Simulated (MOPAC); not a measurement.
# C5H5BF3N (SMILES F[B-](F)(F)[n+]1ccccc1): a chain of runs

Aim: a geometry optimisation (singlet C5H5BF3N, MNDO), then the harmonic vibrations (singlet C5H5BF3N, MNDO), then energy and one-electron properties (singlet C5H5BF3N, MNDO), then the vertical excitations (singlet C5H5BF3N, INDO/S(10 orbitals)), then the energy (triplet C5H5BF3N, MNDO), then a structure relaxation (triplet C5H5BF3N, MNDO) of C5H5BF3N. 

The results are computed with MOPAC 23.2.5.

3 further runs of the same task are left out: 3 set aside as unsound or not needed.

### 1 Starting point

The species is C5H5BF3N (15 atoms), meant as a singlet with charge 0. As SMILES, `F[B-](F)(F)[n+]1ccccc1`. All atoms were displaced at random from a relaxed shape. The run starts from this shape.

Bond lengths: F1–B2 1.410 Å, B2–F3 1.365 Å, B2–F4 1.322 Å, B2–N5 1.649 Å, N5–C6 1.371 Å, C6–C7 1.399 Å, C7–C8 1.364 Å, C8–C9 1.353 Å, N5–C10 1.308 Å, C9–C10 1.363 Å, C6–H11 1.147 Å, C7–H12 1.065 Å, C8–H13 1.055 Å, C9–H14 1.130 Å, C10–H15 1.130 Å. Some angles: F1–B2–F3 112.6°, F1–B2–F4 113.9°, F1–B2–N5 103.9°, F3–B2–F4 113.4°, F3–B2–N5 107.1°, F4–B2–N5 104.9°, B2–N5–C6 117.8°, B2–N5–C10 122.7°, C6–N5–C10 119.2°, N5–C6–C7 120.7°.

### 2 A geometry optimisation at MNDO (run 1)

run.mop

```
MNDO GNORM=0.5 GRADIENTS CYCLES=300 EF THREADS=1 AUX(PRECISION=6)
C5H5BF3N optimise
F[B-](F)(F)[n+]1ccccc1
F     0.000000  0    0.000000  0    0.000000  0   0   0   0
B     1.409588  1    0.000000  0    0.000000  0   1   0   0
F     1.364653  1  112.555840  1    0.000000  0   2   1   0
F     1.322212  1  113.402350  1 -131.198010  1   2   3   1
N     1.648820  1  104.869090  1  116.551770  1   2   4   3
C     1.370605  1  117.810570  1 -154.207380  1   5   2   4
C     1.399264  1  120.740160  1  179.557740  1   6   5   2
C     1.363534  1  116.405800  1    6.603390  1   7   6   5
C     1.352542  1  122.436270  1   -3.380450  1   8   7   6
C     1.307657  1  119.202660  1   -6.023950  1   5   6   7
H     1.146921  1  116.434220  1 -179.243240  1   6   5  10
H     1.065460  1  126.594640  1 -178.455480  1   7   8   9
H     1.054535  1  123.205660  1 -179.094370  1   8   9  10
H     1.129783  1  122.703990  1    4.681720  1   9   8  13
H     1.130126  1  113.546760  1  178.299300  1  10   5   6
```

Command:

```
$ mopac run.mop
```

run.out:

```text
MOPAC v23.2.5
MNDO CALCULATION RESULTS

 *  MNDO       - The MNDO Hamiltonian to be used
 *  EF         - USE EF ROUTINE FOR MINIMUM SEARCH
 *  THREADS=1  - MULTI-THREADING NOT USED
 *  CYCLES=    - DO A MAXIMUM OF 300 STEPS
 *  GNORM      - EXIT WHEN GRADIENT NORM DROPS BELOW 0.500
 *  AUX        - OUTPUT AUXILIARY INFORMATION
 *  GRADIENTS  - ALL GRADIENTS TO BE PRINTED
MNDO GNORM=0.5 GRADIENTS CYCLES=300 EF THREADS=1 AUX(PRECISION=6)
 C5H5BF3N optimise
 F[B-](F)(F)[n+]1ccccc1
  ATOM    CHEMICAL      BOND LENGTH      BOND ANGLE     TWIST ANGLE
 NUMBER    SYMBOL       (ANGSTROMS)      (DEGREES)       (DEGREES)
   (I)                     NA:I           NB:NA:I       NC:NB:NA:I       NA    NB    NC
     1       F          0.00000000       0.0000000       0.0000000        0     0     0
     2       B          1.40958800  *    0.0000000       0.0000000        1     0     0
     3       F          1.36465300  *  112.5558400  *    0.0000000        2     1     0
     4       F          1.32221200  *  113.4023500  * -131.1980100  *     2     3     1
     5       N          1.64882000  *  104.8690900  *  116.5517700  *     2     4     3
     6       C          1.37060500  *  117.8105700  * -154.2073800  *     5     2     4
     7       C          1.39926400  *  120.7401600  *  179.5577400  *     6     5     2
     8       C          1.36353400  *  116.4058000  *    6.6033900  *     7     6     5
     9       C          1.35254200  *  122.4362700  *   -3.3804500  *     8     7     6
    10       C          1.30765700  *  119.2026600  *   -6.0239500  *     5     6     7
    11       H          1.14692100  *  116.4342200  * -179.2432400  *     6     5    10
    12       H          1.06546000  *  126.5946400  * -178.4554800  *     7     8     9
    13       H          1.05453500  *  123.2056600  * -179.0943700  *     8     9    10
    14       H          1.12978300  *  122.7039900  *    4.6817200  *     9     8    13
    15       H          1.13012600  *  113.5467600  *  178.2993000  *    10     5     6

          CARTESIAN COORDINATES

    NO.       ATOM           X           Y           Z

     1         F          0.0000      0.0000      0.0000
     2         B          1.4096      0.0000      0.0000
     3         F          1.9330      1.2603      0.0000
     4         F          1.9463     -0.7916      0.9130
     5         N          1.8056     -0.6904     -1.4440
     6         C          1.8751      0.1238     -2.5444
     7         C          2.2147     -0.3959     -3.7984
     8         C          2.3297     -1.7520     -3.8818
     9         C          2.1950     -2.5592     -2.8049
    10         C          1.9437     -1.9818     -1.5961
    11         H          1.7610      1.2492     -2.3548
    12         H          2.2852      0.2983     -4.6036
    13         H          2.5110     -2.1139     -4.8556
    14         H          2.3436     -3.6779     -2.8581
    15         H          1.9004     -2.5580     -0.6249

           Empirical Formula: C5 H5 N F3 B  =    15 atoms

      MOLECULAR POINT GROUP   :   Cs

      RHF CALCULATION, NO. OF DOUBLY OCCUPIED LEVELS = 27

          Geometry optimization using EF

          DIAGONAL MATRIX USED AS START HESSIAN

 CYCLE:     1 TIME:   0.008 TIME LEFT:  2.00D  GRAD.:   367.229 HEAT: -208.8497
 CYCLE:     2 TIME:   0.016 TIME LEFT:  2.00D  GRAD.:   446.983 HEAT: -209.2464
 CYCLE:     3 TIME:   0.004 TIME LEFT:  2.00D  GRAD.:   145.311 HEAT: -221.0831
 CYCLE:     4 TIME:   0.008 TIME LEFT:  2.00D  GRAD.:    33.487 HEAT: -226.7763
 CYCLE:     5 TIME:   0.004 TIME LEFT:  2.00D  GRAD.:    53.745 HEAT: -227.9407
 CYCLE:     6 TIME:   0.008 TIME LEFT:  2.00D  GRAD.:    31.324 HEAT: -228.2830
 CYCLE:     7 TIME:   0.004 TIME LEFT:  2.00D  GRAD.:    65.880 HEAT: -228.4192
 CYCLE:     8 TIME:   0.008 TIME LEFT:  2.00D  GRAD.:    23.334 HEAT: -228.6714
 CYCLE:     9 TIME:   0.004 TIME LEFT:  2.00D  GRAD.:    38.211 HEAT: -228.7727
 CYCLE:    10 TIME:   0.008 TIME LEFT:  2.00D  GRAD.:    19.399 HEAT: -228.8495
 CYCLE:    11 TIME:   0.004 TIME LEFT:  2.00D  GRAD.:     6.298 HEAT: -228.8807
 CYCLE:    12 TIME:   0.004 TIME LEFT:  2.00D  GRAD.:     3.810 HEAT: -228.9056
 CYCLE:    13 TIME:   0.004 TIME LEFT:  2.00D  GRAD.:     2.689 HEAT: -228.9192
 CYCLE:    14 TIME:   0.004 TIME LEFT:  2.00D  GRAD.:     1.780 HEAT: -228.9237
 CYCLE:    15 TIME:   0.004 TIME LEFT:  2.00D  GRAD.:     1.225 HEAT: -228.9270
 CYCLE:    16 TIME:   0.004 TIME LEFT:  2.00D  GRAD.:     1.219 HEAT: -228.9286
 CYCLE:    17 TIME:   0.004 TIME LEFT:  2.00D  GRAD.:     0.724 HEAT: -228.9292
 CYCLE:    18 TIME:   0.004 TIME LEFT:  2.00D  GRAD.:     0.263 HEAT: -228.9294

     GRADIENT =  0.26273 IS LESS THAN CUTOFF =  0.50000

 -------------------------------------------------------------------------------
 MNDO GNORM=0.5 GRADIENTS CYCLES=300 EF THREADS=1 AUX(PRECISION=6)
 C5H5BF3N optimise
 F[B-](F)(F)[n+]1ccccc1

     GEOMETRY OPTIMISED USING EIGENVECTOR FOLLOWING (EF).
     SCF FIELD WAS ACHIEVED

                              MNDO CALCULATION

          FINAL HEAT OF FORMATION =       -228.92941 KCAL/MOL =    -957.84064 KJ/MOL

          COSMO AREA              =        160.41 SQUARE ANGSTROMS
          COSMO VOLUME            =        156.20 CUBIC ANGSTROMS

          GRADIENT NORM           =          0.26273          =       0.06784 PER ATOM
          IONIZATION POTENTIAL    =         10.892091 EV
          HOMO LUMO ENERGIES (EV) =        -10.892 -1.405
          NO. OF FILLED LEVELS    =         27
          MOLECULAR WEIGHT        =        146.9064         POINT GROUP:  Cs

          MOLECULAR DIMENSIONS (Angstroms)

            Atom       Atom       Distance
            H    13    F     4     6.19164
            H    14    H    11     4.67370
            F     3    F     1     2.07355

          SCF CALCULATIONS        =         23

          WALL-CLOCK TIME         =      0.117 SECONDS
          COMPUTATION TIME        =      0.117 SECONDS

          LARGEST ATOMIC GRADIENTS

          Atom     Label                     Cartesian Gradients           Cartesian Coordinates       |Gradient|
                                           X          Y          Z        X          Y          Z

             4       F                  -0.077      0.071     -0.023    1.91070   -0.82680    0.92266      0.108
             6       C                  -0.050      0.079      0.052    1.81495    0.10580   -2.67125      0.107
             8       C                   0.019      0.098      0.038    2.32765   -1.79791   -4.09729      0.106
             5       N                   0.099      0.032     -0.022    1.75378   -0.68623   -1.55298      0.106
             9       C                  -0.005      0.070     -0.012    2.24753   -2.61120   -2.95580      0.071
            10       C                  -0.050     -0.002     -0.042    1.95620   -2.03405   -1.70401      0.065
             2       B                  -0.060      0.000      0.000    1.35731    0.00000    0.00000      0.060
             3       F                  -0.046      0.007      0.000    1.91374    1.23789    0.00000      0.046
            12       H                  -0.001      0.033      0.030    2.14833    0.25044   -4.80382      0.045
            14       H                   0.012      0.041     -0.005    2.40607   -3.68747   -3.02452      0.043

       FINAL  POINT  AND  DERIVATIVES

   PARAMETER     ATOM    TYPE            VALUE        GRADIENT
      1          2  B    BOND            1.357306     -0.059898  KCAL/ANGSTROM
      2          3  F    BOND            1.357205     -0.045748  KCAL/ANGSTROM
      3          3  F    ANGLE         114.204103      0.006911  KCAL/RADIAN
      4          4  F    BOND            1.356893     -0.077412  KCAL/ANGSTROM
      5          4  F    ANGLE         112.864742      0.071180  KCAL/RADIAN
      6          4  F    DIHEDRAL     -132.441255     -0.022719  KCAL/RADIAN
      7          5  N    BOND            1.743512      0.098608  KCAL/ANGSTROM
      8          5  N    ANGLE         105.849085      0.031597  KCAL/RADIAN
      9          5  N    DIHEDRAL      114.805279     -0.022315  KCAL/RADIAN
     10          6  C    BOND            1.371714     -0.049813  KCAL/ANGSTROM
     11          6  C    ANGLE         120.599406      0.079384  KCAL/RADIAN
     12          6  C    DIHEDRAL     -154.759897      0.052336  KCAL/RADIAN
     13          7  C    BOND            1.408565      0.034491  KCAL/ANGSTROM
     14          7  C    ANGLE         122.080332      0.015617  KCAL/RADIAN
     15          7  C    DIHEDRAL      181.379537     -0.019132  KCAL/RADIAN
     16          8  C    BOND            1.404039      0.019261  KCAL/ANGSTROM
     17          8  C    ANGLE         119.791079      0.097535  KCAL/RADIAN
     18          8  C    DIHEDRAL        0.600075      0.038102  KCAL/RADIAN
     19          9  C    BOND            1.403876     -0.005247  KCAL/ANGSTROM
     20          9  C    ANGLE         118.134214      0.070178  KCAL/RADIAN
     21          9  C    DIHEDRAL        0.254939     -0.012106  KCAL/RADIAN
     22         10  C    BOND            1.371281     -0.049876  KCAL/ANGSTROM
     23         10  C    ANGLE         118.109013     -0.001657  KCAL/RADIAN
     24         10  C    DIHEDRAL       -1.359025     -0.041793  KCAL/RADIAN
     25         11  H    BOND            1.096316     -0.005757  KCAL/ANGSTROM
     26         11  H    ANGLE         118.107154      0.034089  KCAL/RADIAN
     27         11  H    DIHEDRAL     -181.477047      0.004666  KCAL/RADIAN
     28         12  H    BOND            1.090050     -0.000946  KCAL/ANGSTROM
     29         12  H    ANGLE         120.804990      0.033438  KCAL/RADIAN
     30         12  H    DIHEDRAL     -179.544543      0.030331  KCAL/RADIAN
     31         13  H    BOND            1.090234      0.000956  KCAL/ANGSTROM
     32         13  H    ANGLE         120.952012      0.034224  KCAL/RADIAN
     33         13  H    DIHEDRAL     -180.144392     -0.000856  KCAL/RADIAN
     34         14  H    BOND            1.090055      0.011596  KCAL/ANGSTROM
     35         14  H    ANGLE         120.826034      0.041212  KCAL/RADIAN
     36         14  H    DIHEDRAL       -0.271914     -0.005154  KCAL/RADIAN
     37         15  H    BOND            1.096216      0.003693  KCAL/ANGSTROM
     38         15  H    ANGLE         118.190332      0.014251  KCAL/RADIAN
     39         15  H    DIHEDRAL      181.422746     -0.002736  KCAL/RADIAN

  ATOM    CHEMICAL      BOND LENGTH      BOND ANGLE     TWIST ANGLE
 NUMBER    SYMBOL       (ANGSTROMS)      (DEGREES)       (DEGREES)
   (I)                     NA:I           NB:NA:I       NC:NB:NA:I       NA    NB    NC
     1       F          0.00000000       0.0000000       0.0000000        0     0     0
     2       B          1.35730573  *    0.0000000       0.0000000        1     0     0
     3       F          1.35720489  *  114.2041030  *    0.0000000        2     1     0
     4       F          1.35689328  *  112.8647420  * -132.4412546  *     2     3     1
     5       N          1.74351206  *  105.8490852  *  114.8052793  *     2     4     3
     6       C          1.37171383  *  120.5994064  * -154.7598975  *     5     2     4
     7       C          1.40856514  *  122.0803317  * -178.6204628  *     6     5     2
     8       C          1.40403938  *  119.7910789  *    0.6000750  *     7     6     5
     9       C          1.40387645  *  118.1342143  *    0.2549393  *     8     7     6
    10       C          1.37128144  *  118.1090130  *   -1.3590254  *     5     6     7
    11       H          1.09631598  *  118.1071540  *  178.5229526  *     6     5    10
    12       H          1.09004977  *  120.8049904  * -179.5445431  *     7     8     9
    13       H          1.09023380  *  120.9520115  *  179.8556078  *     8     9    10
    14       H          1.09005483  *  120.8260338  *   -0.2719144  *     9     8    13
    15       H          1.09621596  *  118.1903320  * -178.5772538  *    10     5     6

                             CARTESIAN COORDINATES

   1    F        0.000000000     0.000000000     0.000000000
   2    B        1.357305726     0.000000000     0.000000000
   3    F        1.913743920     1.237894037     0.000000000
   4    F        1.910703882    -0.826800605     0.922664958
   5    N        1.753775916    -0.686226421    -1.552977464
   6    C        1.814951366     0.105803788    -2.671254951
   7    C        2.104177389    -0.420099199    -3.945550878
   8    C        2.327650936    -1.797909630    -4.097289348
   9    C        2.247532289    -2.611201105    -2.955796004
  10    C        1.956203633    -2.034048821    -1.704009212
  11    H        1.628729235     1.179839001    -2.554300222
  12    H        2.148333928     0.250444958    -4.803821951
  13    H        2.554187592    -2.224278312    -5.074786467
  14    H        2.406074598    -3.687473123    -3.024515730
  15    H        1.884128148    -2.671360133    -0.815004794

           Empirical Formula: C5 H5 N F3 B  =    15 atoms

      MOLECULAR POINT GROUP   :   Cs

                  EIGENVALUES
 -46.76447 -43.78365 -43.38007 -43.34217 -35.81375 -34.49031 -25.94493 -25.52169
 -20.42876 -18.82544 -18.26388 -18.20829 -17.30636 -17.27780 -17.09333 -15.88492
 -15.21356 -14.90193 -14.34303 -14.17641 -14.17029 -14.13900 -13.93060 -13.90599
 -13.00979 -11.87926 -10.89209  -1.40525  -1.14061   1.13932   1.46765   2.62657
   2.67826   3.17799   3.47250   3.64202   3.90187   3.97364   4.42108   4.42606
   4.71540   5.39279   6.19997   8.37444   8.46912

              NET ATOMIC CHARGES AND DIPOLE CONTRIBUTIONS

  ATOM NO.   TYPE          CHARGE      No. of ELECS.   s-Pop       p-Pop
    1          F          -0.262665        7.2627     1.84378     5.41888
    2          B           0.417266        2.5827     0.90188     1.68086
    3          F          -0.264110        7.2641     1.84345     5.42066
    4          F          -0.263991        7.2640     1.84327     5.42072
    5          N          -0.184389        5.1844     1.56226     3.62213
    6          C           0.129137        3.8709     1.23137     2.63949
    7          C          -0.125296        4.1253     1.21445     2.91085
    8          C           0.040345        3.9597     1.21444     2.74521
    9          C          -0.125519        4.1255     1.21450     2.91102
   10          C           0.128509        3.8715     1.23140     2.64009
   11          H           0.120861        0.8791     0.87914
   12          H           0.092293        0.9077     0.90771
   13          H           0.083984        0.9160     0.91602
   14          H           0.092248        0.9078     0.90775
   15          H           0.121329        0.8787     0.87867
 DIPOLE           X         Y         Z       TOTAL
 POINT-CHG.     1.572    -2.917    -6.615     7.399
 HYBRID         0.198    -0.348    -0.788     0.884
 SUM            1.770    -3.265    -7.404     8.283

          ATOMIC ORBITAL ELECTRON POPULATIONS

     Atom    s        px        py        pz
    1  F   1.84378   1.53538   1.95294   1.93056
    2  B   0.90188   0.58013   0.57212   0.52861
    3  F   1.84345   1.88748   1.60278   1.93040
    4  F   1.84327   1.88839   1.80268   1.72965
    5  N   1.56226   1.31492   1.07092   1.23630
    6  C   1.23137   0.85996   0.93635   0.84319
    7  C   1.21445   1.03602   0.93492   0.93990
    8  C   1.21444   0.88542   0.91585   0.94394
    9  C   1.21450   1.03733   0.96421   0.90947
   10  C   1.23140   0.85711   0.83859   0.94438
   11  H   0.87914
   12  H   0.90771
   13  H   0.91602
   14  H   0.90775
   15  H   0.87867

 *                    *
 * JOB ENDED NORMALLY *
 *                    *

 TOTAL JOB TIME:             0.12 SECONDS

 == MOPAC DONE ==
```

Wall time 0.14 s (1 thread of Arm Neoverse N1, shared host).

Steps, from the record of the run:

| step | energy from the first frame kept (eV) |
| --- | --- |
| 0 | 0.0000 |
| 1 | -0.0172 |
| 2 | -0.5305 |
| 3 | -0.7774 |
| 4 | -0.8279 |
| 5 | -0.8427 |
| 6 | -0.8486 |
| 7 | -0.8596 |
| 8 | -0.8639 |
| 9 | -0.8673 |
| 10 | -0.8686 |
| 11 | -0.8697 |
| 12 | -0.8703 |
| 13 | -0.8705 |
| 14 | -0.8706 |
| 15 | -0.8707 |
| 16 | -0.8707 |
| 17 | -0.8707 |

After the run. Bond lengths: F1–B2 1.357 Å, B2–F3 1.357 Å, B2–F4 1.357 Å, B2–N5 1.744 Å, N5–C6 1.372 Å, C6–C7 1.409 Å, C7–C8 1.404 Å, C8–C9 1.404 Å, N5–C10 1.371 Å, C9–C10 1.409 Å, C6–H11 1.096 Å, C7–H12 1.090 Å, C8–H13 1.090 Å, C9–H14 1.090 Å, C10–H15 1.096 Å. Some angles: F1–B2–F3 114.2°, F1–B2–F4 114.1°, F1–B2–N5 103.1°, F3–B2–F4 112.9°, F3–B2–N5 105.4°, F4–B2–N5 105.8°, B2–N5–C6 120.6°, B2–N5–C10 121.2°, C6–N5–C10 118.1°, N5–C6–C7 122.1°.

### 3 The harmonic vibrations at MNDO (run 2)

mol.mop

```
MNDO THERMO(250,350,50) FORCE THREADS=1 AUX(PRECISION=6)
job C5H5BF3N

F 0.000000 1 0.000000 1 0.000000 1
B 1.357306 1 0.000000 1 0.000000 1
F 1.913744 1 1.237894 1 0.000000 1
F 1.910704 1 -0.826801 1 0.922665 1
N 1.753776 1 -0.686226 1 -1.552977 1
C 1.814951 1 0.105804 1 -2.671255 1
C 2.104177 1 -0.420099 1 -3.945551 1
C 2.327651 1 -1.797910 1 -4.097289 1
C 2.247532 1 -2.611201 1 -2.955796 1
C 1.956204 1 -2.034049 1 -1.704009 1
H 1.628729 1 1.179839 1 -2.554300 1
H 2.148334 1 0.250445 1 -4.803822 1
H 2.554188 1 -2.224278 1 -5.074786 1
H 2.406075 1 -3.687473 1 -3.024516 1
H 1.884128 1 -2.671360 1 -0.815005 1
```

Command:

```
$ mopac mol.mop
```

mol.out (excerpt; [...] marks lines left out):

```text
MOPAC v23.2.5
MNDO CALCULATION RESULTS
[...]
           Empirical Formula: C5 H5 N F3 B  =    15 atoms
      MOLECULAR POINT GROUP   :   Cs
[...]
 DIPOLE           X         Y         Z       TOTAL
 POINT-CHG.     1.572    -2.917    -6.615     7.399
 HYBRID         0.198    -0.348    -0.788     0.884
 SUM            1.770    -3.265    -7.404     8.283
          GRADIENT NORM =   0.55315
[...]
         ENERGY IS NOT MEANINGFULL. ZERO POINT ENERGY PRINTED
[...]
 FREQUENCY          -173.92         C  9 -- C 10         +12.3% (-99.9%)      0.0%
[...]
 FREQUENCY            59.35         B  2 -- N  5         +11.6% (385.9%)      2.0%
[...]
 FREQUENCY          3372.35         C  6 -- H 11         +48.2% ( 70.2%)    100.0%
[...]
 FREQUENCY          3408.77         C  8 -- H 13         +65.8% ( 82.0%)    100.0%
[...]
 FREQUENCY          3416.03         C  9 -- H 14         +48.6% ( 70.4%)    100.0%
[...]
 FREQUENCY          3422.13         C  7 -- H 12         +32.3% ( 57.4%)    100.0%
[...]
 * JOB ENDED NORMALLY *
[...]
```

It took 0.41 s on 1 thread of Arm Neoverse N1, shared host.

(Part 1 of 4 ends here.)
